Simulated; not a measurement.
# CsHgBr3: the cost of one run

Computed with an electronic-structure code (DFT PBE, scalar-relativistic, plane waves, PAW, unless a step's input says otherwise).

3 further runs of the same task are left out: 1 that didn't finish, 2 set aside as unsound or not needed.

### Step 1. The starting structure

Symmetry: Pm-3m, No. 221, cubic system. Conventional cell: a = 4.553 Å, b = 4.553 Å, c = 4.553 Å, α = 90.00°, β = 90.00°, γ = 90.00°. Cs (site symmetry m-3m) has 12 F at 3.22 Å as nearest neighbours. Cd (site symmetry m-3m) is surrounded by 6 F at 2.28 Å. Around F (site symmetry 4/mmm) lie 2 Cd at 2.28 Å and 4 Cs at 3.22 Å.

As a file:

```xyz
5
Lattice="4.5532 0.0000 0.0000 0.0000 4.5532 0.0000 0.0000 0.0000 4.5532" Properties=species:S:1:pos:R:3 pbc="T T T"
Cs    0.0000    0.0000    0.0000
Cd    2.2766    2.2766    2.2766
F     0.0000    2.2766    2.2766
F     2.2766    0.0000    2.2766
F     2.2766    2.2766    0.0000
```

It goes back to an entry of the Materials Project.

It is the result of an earlier relaxation at this level (volume 18.88 Å³/atom; gap on the mesh: 3.28 eV).

### Step 2. The substitution Cd → Hg, F → Br

The start of CsHgBr3: fractional positions of relaxed CsCdF3, cell scaled by 1.202, a guess from tabulated radii.

### Step 3. Quick check of gap, pressure and forces (CsHgBr3)

Contents of input.yaml:

```yaml
crystal:
  lattice:
    - [5.4735681181, 0.0, 0.0]
    - [0.0, 5.4735681181, 0.0]
    - [0.0, 0.0, 5.4735681181]
  atoms:
    - { symbol: Cs, position: [0.0, 0.0, 0.0] }
    - { symbol: Hg, position: [0.5, 0.5, 0.5] }
    - { symbol: Br, position: [0.0, 0.5, 0.5] }
    - { symbol: Br, position: [0.5, 0.0, 0.5] }
    - { symbol: Br, position: [0.5, 0.5, 0.0] }
basis:
  ecutwfc: 420
kpoints:
  mp_grid: { grid: [4, 4, 4] }
hamiltonian:
  xc: pbe
scf:
  occupations: { method: gaussian, width: 0.1 }
output:
  forces: true
  stress: true
  eigenvalues: true
```

Command:

```sh
$ dft run input.yaml --threads 1 --pin off --max-ram 2560MiB --backend cpu --events-out ev --progress --plain --runs-dir out
```

**Question.** How long does this run take on 1 thread of Intel Xeon Platinum 8488C (Sapphire Rapids), shared host, and how much memory does it need?

About 4 s, with a peak of 0.47 GiB.
